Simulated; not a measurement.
# CaRe3: one candidate structure, part 2 of 2

Where does CaRe3 go from the start given, Cu3Au (L1_2) type (Pm-3m, No. 221)?

DFT PBE, scalar-relativistic, plane waves, PAW.

### 4 The relaxation

input.yaml reads:

```yaml
crystal:
  lattice:
    - [4.0783237899, 0.0, 0.0]
    - [0.0, 4.0783237899, 0.0]
    - [0.0, 0.0, 4.0783237899]
  atoms:
    - { symbol: Ca, position: [0.0, 0.0, 0.0] }
    - { symbol: Re, position: [0.0, 0.5, 0.5] }
    - { symbol: Re, position: [0.5, 0.0, 0.5] }
    - { symbol: Re, position: [0.5, 0.5, 0.0] }
basis:
  ecutwfc: 420
kpoints:
  mp_grid: { grid: [12, 12, 12] }
hamiltonian:
  xc: pbe
scf:
  occupations: { method: gaussian, width: 0.1 }
output:
  forces: true
  stress: true
  eigenvalues: true
relax:
  adjacent_minimum: "off"
  f_tol: 0.01
  max_steps: 80
  cell: { stress_tol: 0.05 }
```

The run is started by

```sh
$ dft run input.yaml --threads 1 --pin off --max-ram 2560MiB --backend cpu --events-out ev --progress --plain --runs-dir out
```

Output, shortened:

```text
Warning: RAYON_NUM_THREADS=1 ignored (pool sized by the plan → 1); use --threads N
[...]
Pseudopotentials: kind: paw
Pseudopotential: Ca, paw, valence charge 10, recommended cutoff 420 eV (normal), Ca.paw
Pseudopotential: Re, paw, valence charge 15, recommended cutoff 420 eV (normal), Re.paw
Functional definition: PBE
[...]
Crystal: 4 atoms, lattice volume = 67.834 Å³
Basis set: ecut = 420 eV, 1357 PW (Γ), exchange–correlation on 60×60×60 points (8 copies of the dense FFT grid, shifted against one another)
Bands: 33, of which v1, the nominal top of the filled ones, is band 28 counted from 1 (27 counted from 0)
Symmetry: 48 space group operations
Space group: Pm-3m (ITA 221), of the structure as read, at distance tolerance 4.1e-5 Å
k-points: 84 of 1728
[...]
SCF iter   1: F=—  HF=-34416.721690 eV  |F-HF|=—  |Δ(HF+E_count)|=         —  Δρ=7.50e-3  dr2=1.92e-2  ethr=1.77e-3  ⟨swp⟩=5.3  Hψ=10548  notcnv=0
[...]
  atom   2  Re     0.00000000     0.00000000    -0.00000000
  atom   3  Re     0.00000000    -0.00000000     0.00000000
  atom   4  Re    -0.00000000    -0.00000000     0.00000000
[...]
--- Stress (GPa, compression-positive) ---
       -0.040015      -0.000000       0.000000
        0.000000      -0.040015       0.000000
        0.000000       0.000000      -0.040015
  P = ⅓ Tr σ = -0.0400 GPa (-0.400 kbar)
--- Band table (eV; the first three rows and the last of 84) ---
[...]
--- Relaxed structure (1 steps of the walk, 1 accepted, 1 SCFs on fresh bases) ---
  F+E_penalty+E_count = -34416.71890768 eV   max|allowed force component| = 2.143e-28 eV/Å   (the final SCF, on the basis selected at the relaxed cell)
  cell:  # Å, volume = 67.8336 Å³
    - [4.0783237899, 0.0, 0.0]
    - [0.0, 4.0783237899, 0.0]
    - [0.0, 0.0, 4.0783237899]
  atoms:
    - { symbol: Ca, position: [0.0, 0.0, 0.0] }
    - { symbol: Re, position: [0.0, 0.49999999999999994, 0.49999999999999994] }
    - { symbol: Re, position: [0.49999999999999994, 0.0, 0.49999999999999994] }
    - { symbol: Re, position: [0.49999999999999994, 0.49999999999999994, 0.0] }
```

Run time: 17 s. Hardware: 1 thread of Arm Neoverse V2, shared host; peak memory 0.42 GiB.

Step by step:

```
step  energy from step 1 (eV/cell)  largest force component (eV/Å)  pressure (GPa)  volume (Å³)
   1                        0.0000                          0.0000           -0.04        67.83
   2                        0.0000                          0.0000           -0.04        67.83
```

Step 1 is the start. Step 2 repeats the geometry before it on a plane-wave basis chosen anew for that cell, so its energy need not be comparable with the rows above.

|  | before | after | change |
| --- | --- | --- | --- |
| a (Å) | 4.078 | 4.078 | 0.0 % |
| b (Å) | 4.078 | 4.078 | 0.0 % |
| c (Å) | 4.078 | 4.078 | 0.0 % |
| volume (Å³/atom) | 16.96 | 16.96 | 0.0 % |
| shortest distance (Å) | 2.884 | 2.884 | 0.0 % |
| space group (0.01 Å) | Pm-3m | Pm-3m | same |

Forces and stress were held to the start's 48 operations: a distortion of lower symmetry was not tested.

### 5 Changing settings: mixing.algorithm anderson, mixing.beta 0.7, accuracy high, ecutwfc left out

Edit input.yaml of step 4 so:

```diff
@@ -10,4 +10,2 @@
     - { symbol: Re, position: [0.5, 0.5, 0.0] }
-basis:
-  ecutwfc: 420
 kpoints:
@@ -18,10 +16,7 @@
   occupations: { method: gaussian, width: 0.1 }
+  mixing: { algorithm: anderson, beta: 0.7 }
 output:
   forces: true
+  eigenvalues: true
   stress: true
-  eigenvalues: true
-relax:
-  adjacent_minimum: "off"
-  f_tol: 0.01
-  max_steps: 80
-  cell: { stress_tol: 0.05 }
+accuracy: high
```

The run is started by

```sh
$ dft run input.yaml --threads 1 --pin off --max-ram 2560MiB --backend cpu --events-out ev --progress --plain --runs-dir out
```

Output, shortened:

```text
Warning: RAYON_NUM_THREADS=1 ignored (pool sized by the plan → 1); use --threads N
[...]
[... 4 set-up lines as earlier in the session ...]
[...]
Crystal: 4 atoms, lattice volume = 67.834 Å³
Basis set: ecut = 420 eV, 1357 PW (Γ), exchange–correlation on 64×64×64 points (8 copies of the dense FFT grid, shifted against one another)
Bands: 33, of which v1, the nominal top of the filled ones, is band 28 counted from 1 (27 counted from 0)
[... 2 set-up lines as earlier in the session ...]
k-points: 84 of 1728
[...]
SCF iter   1: F=—  HF=-34416.721731 eV  |F-HF|=—  |Δ(HF+E_count)|=         —  Δρ=7.49e-3  dr2=1.92e-2  ethr=1.77e-3  ⟨swp⟩=5.2  Hψ=10524  notcnv=0
[...]
SCF converged after 9 iterations
Stability not checked: this state was not tested for a lower state beside it, because the mixer in use, unlike msr1, does not test its closes by its own steps (another_mixer; see scf.mixing.algorithm and scf.lower_state_search)
Free energy (F): -34416.718908 eV
[...]
E sigma→0 (E₀):  -34416.703862 eV
Entropy (-TS):   -0.030092 eV (-7.523 meV/atom)
Fermi energy:    18.557706 eV
[...]
--- Forces (eV/Å), atoms counted from 1 ---
  atom   1  Ca    -0.00000000     0.00000000     0.00000000
  atom   2  Re     0.00000000     0.00000000     0.00000000
  atom   3  Re    -0.00000000    -0.00000000     0.00000000
  atom   4  Re     0.00000000    -0.00000000    -0.00000000
[...]
--- Stress (GPa, compression-positive) ---
       -0.040018      -0.000000       0.000000
        0.000000      -0.040018       0.000000
        0.000000       0.000000      -0.040018
  P = ⅓ Tr σ = -0.0400 GPa (-0.400 kbar)
--- Band table (eV; the first three rows and the last of 84) ---
[...]
```

It took 9.1 s on 1 thread of Arm Neoverse V2, shared host; peak memory 0.41 GiB.

| run | ending | energy change | pressure (GPa) | gap (eV) | force (eV/Å) | cycles | time |
| --- | --- | --- | --- | --- | --- | --- | --- |
| step 4 | converged | 0 | 0.0 | 0.00 | 0.00 | - | 17 s |
| variant | converged | 0.0 meV/atom | 0.0 | 0.00 | 0.00 | 9 | 9.1 s |

The changed input (mixing and accuracy level) leaves the energy the same to the digits printed.

### 6 Results

The summary covers parts 1 to 2. Changes of volume or cell count from the first structure of part 1.

Formation energies count from the elements, computed with the same settings in runs not shown here.

| quantity | value |
| --- | --- |
| cell | a = 4.078 Å, b = 4.078 Å, c = 4.078 Å, α = 90.00°, β = 90.00°, γ = 90.00° |
| space group | Pm-3m (No. 221) |
| volume | 16.96 Å³/atom |
| gap on the mesh | none (metal) |
| formation energy from the elements | +1.097 eV/atom |

In words: The space group stayed Pm-3m, and from the first guess the volume went from 17.42 to 16.96 Å³/atom. The formation energy of +1.10 eV/atom is positive, so the elements lie lower than this structure; another structure of the compound can lie lower. Spin-orbit coupling is left out for Re.
